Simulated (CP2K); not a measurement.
**SnH4 (SMILES [SnH4]) at PM6**

What is the vertical ionisation energy of SnH4 at PM6? 

The results are computed with CP2K 2026.2.

8 further runs of the same task are left out: 7 that didn't finish, 1 set aside as unsound or not needed.

### Step 1. The molecule

SnH4 has 5 atoms, charge 0, and is taken as a singlet. SMILES: `[SnH4]`. The coordinates come from a PBE0-D4/def2-TZVP relaxation.

Bond lengths: Sn1–H2 1.704 Å, Sn1–H3 1.704 Å, Sn1–H4 1.704 Å, Sn1–H5 1.704 Å. Angles: H2–Sn1–H3 109.5°, H2–Sn1–H4 109.5°, H2–Sn1–H5 109.5°, H3–Sn1–H4 109.5°, H3–Sn1–H5 109.5°, H4–Sn1–H5 109.5°.

### Step 2. A single-point energy at PM6

run.inp reads:

```
&GLOBAL
 PROJECT run
 RUN_TYPE ENERGY
 PRINT_LEVEL MEDIUM
&END GLOBAL

&FORCE_EVAL
 METHOD Quickstep
 &DFT
  &QS
   METHOD PM6
   EPS_DEFAULT 1.0E-10
   &SE
    &COULOMB
     CUTOFF [angstrom] 50
     RC_RANGE [angstrom] 0
    &END COULOMB
    &EXCHANGE
     CUTOFF [angstrom] 50
     RC_RANGE [angstrom] 0
    &END EXCHANGE
   &END SE
  &END QS
  &POISSON
   PERIODIC NONE
   POISSON_SOLVER ANALYTIC
  &END POISSON
  &SCF
   SCF_GUESS ATOMIC
   EPS_SCF 1.0E-07
   MAX_SCF 100
   ADDED_MOS 8
   &DIAGONALIZATION
    ALGORITHM STANDARD
   &END DIAGONALIZATION
   &MIXING
    METHOD DIRECT_P_MIXING
    ALPHA 0.4
   &END MIXING
  &END SCF
  &PRINT
   &MOMENTS
    PERIODIC F
    REFERENCE COM
    MAX_MOMENT 1
   &END MOMENTS
   &MO ON
    ENERGIES T
    OCCUPATION_NUMBERS T
    NDIGITS 6
    &EACH
     QS_SCF 0
    &END EACH
    ADD_LAST NUMERIC
   &END MO
   &HIRSHFELD OFF
   &END HIRSHFELD
  &END PRINT
 &END DFT
 &SUBSYS
  &CELL
   ABC 12.4 12.4 12.6
   PERIODIC NONE
  &END CELL
  &COORD
   Sn     6.553600     5.974995     6.384815
   H      7.377490     5.121505     7.607715
   H      4.989960     6.378405     6.927915
   H      6.436760     5.000375     4.992285
   H      7.410040     7.399625     6.011135
  &END COORD
 &END SUBSYS
&END FORCE_EVAL
```

On the command line:

```sh
OMP_NUM_THREADS=1 cp2k.psmp -i run.inp > run.out 2>&1
```

Log:

```text
CP2K| version string:                                       CP2K version 2026.2
[...]
 GLOBAL| Method name                                                        CP2K
[...]
 GLOBAL| Run type                                                         ENERGY
[...]
 *** WARNING in qs_environment.F:2210 :: More added MOs requested than     ***
 *** available. The full set of unoccupied MOs will be used. Use           ***
 *** 'ADDED_MOS -1' to always use all available MOs and to get rid of this ***
[...]
                             - Atoms:                                          5
[...]
                             - Spherical basis functions:                      8
[...]
 Number of electrons:                                                          8
[...]
     1 P_Mix/Diag. 0.40E+00    0.0     0.77692136        -2.7992540709 -2.80E+00
[...]
    16 DIIS/Diag.  0.19E-07    0.0     0.00000001        -4.6537944173 -1.78E-14
  *** SCF run converged in    16 steps ***
  Core-core repulsion energy [eV]:                            147.11075987872462
  Core Hamiltonian energy [eV]:                              -175.99351128355934
  Two-electron integral energy [eV]:                         -195.50686974853554
  Electronic energy [eV]:                                    -273.74694615782710
  Total energy [eV]:                                         -126.63618627910249
  Atomic reference energy [eV]:                               128.49555909831457
  Heat of formation [kcal/mol]:                                42.87815923200194
[...]
 SE_DIPOLE| Moment [Debye]         -0.00007264      -0.00003141      -0.00009895
 SE_DIPOLE| Derivative [a.u.]       0.00000000       0.00000000       0.00000000
 ENERGY| Total FORCE_EVAL ( QS ) energy [hartree]             -4.653794417316664
[...]
```

Wall time 0.2 s (1 thread of Arm Neoverse V2, shared host).

### Step 3. The doublet cation, same level

job.inp reads:

```
&force_eval
  method QUICKSTEP
  &dft
    charge 1
    multiplicity 2
    uks T
    &qs
      method PM6
      eps_default 1.0E-10
      &se
        &coulomb
          cutoff [angstrom] 50
          rc_range [angstrom] 0
        &end coulomb
        &exchange
          cutoff [angstrom] 50
          rc_range [angstrom] 0
        &end exchange
      &end se
    &end qs
    &poisson
      periodic NONE
      poisson_solver ANALYTIC
    &end poisson
    &scf
      scf_guess ATOMIC
      eps_scf 1.0E-07
      max_scf 100
      added_mos 8
      &diagonalization
        algorithm STANDARD
      &end diagonalization
      &mixing
        method DIRECT_P_MIXING
        alpha 0.4
      &end mixing
    &end scf
    &print
      &moments
        periodic F
        reference COM
        max_moment 1
      &end moments
      &mo ON
        energies T
        occupation_numbers T
        ndigits 6
        &each
          qs_scf 0
        &end each
        add_last NUMERIC
      &end mo
      &hirshfeld OFF
      &end hirshfeld
    &end print
  &end dft
  &subsys
    &cell
      abc 12.4 12.4 12.6
      periodic NONE
    &end cell
    &coord
      Sn     6.553600     5.974995     6.384815
      H      7.377490     5.121505     7.607715
      H      4.989960     6.378405     6.927915
      H      6.436760     5.000375     4.992285
      H      7.410040     7.399625     6.011135
    &end coord
  &end subsys
&end force_eval

&global
  project job
  run_type ENERGY
  print_level MEDIUM
&end global
```

On the command line:

```sh
OMP_NUM_THREADS=1 cp2k.psmp -i job.inp -o job.out
```

Log:

```text
CP2K| version string:                                       CP2K version 2026.2
[...]
 GLOBAL| Method name                                                        CP2K
[...]
 GLOBAL| Run type                                                         ENERGY
[...]
 *** WARNING in qs_environment.F:2191 :: More ADDED_MOs requested for beta ***
 *** spin than available.                                                  ***
 *** WARNING in qs_environment.F:2210 :: More added MOs requested than     ***
 *** available. The full set of unoccupied MOs will be used. Use           ***
 *** 'ADDED_MOS -1' to always use all available MOs and to get rid of this ***
[...]
                             - Atoms:                                          5
[...]
                             - Spherical basis functions:                      8
[...]
 Number of electrons:                                                          4
[...]
     1 P_Mix/Diag. 0.40E+00    0.0     0.38453012        -2.5175782895 -2.52E+00
[...]
    87 DIIS/Diag.  0.18E-08    0.0     5.9984E-09        -4.2423776211  2.92E-09
  *** SCF run converged in    87 steps ***
  Core-core repulsion energy [eV]:                            147.11075987872462
  Core Hamiltonian energy [eV]:                              -154.46990688521370
  Two-electron integral energy [eV]:                         -216.16363781067500
  Electronic energy [eV]:                                    -262.55172579055119
  Total energy [eV]:                                         -115.44096591182658
  Atomic reference energy [eV]:                               128.49555909831457
  Heat of formation [kcal/mol]:                               301.04609445481549
[...]
 SE_DIPOLE| Moment [Debye]         -0.00062858      -0.00035321      -0.00040150
 SE_DIPOLE| Derivative [a.u.]       0.00000000       0.00000000       0.00000000
 ENERGY| Total FORCE_EVAL ( QS ) energy [hartree]             -4.242377621085680
[...]
```

Wall time 0.32 s (1 thread of Arm Neoverse V2, shared host).

### Step 4. What came out

Level: PM6.

```
                                          quantity           value
                        singlet SnH4: total energy     -4.65379 Eh
                       singlet SnH4: dipole moment          0.00 D
                         singlet SnH4: HOMO energy       -11.30 eV
                         singlet SnH4: LUMO energy         2.27 eV
                       singlet SnH4: HOMO–LUMO gap        13.57 eV
                   singlet SnH4: heat of formation   42.9 kcal/mol
                      doublet cation: total energy     -4.24238 Eh
doublet cation: HOMO energy (highest over α and β)       -16.70 eV
 doublet cation: LUMO energy (lowest over α and β)       -11.09 eV
                 doublet cation: heat of formation  301.0 kcal/mol
vertical ionisation energy (to the doublet cation)       11.195 eV
```

What this shows: Removing an electron at fixed nuclei costs 11.20 eV (258 kcal/mol).
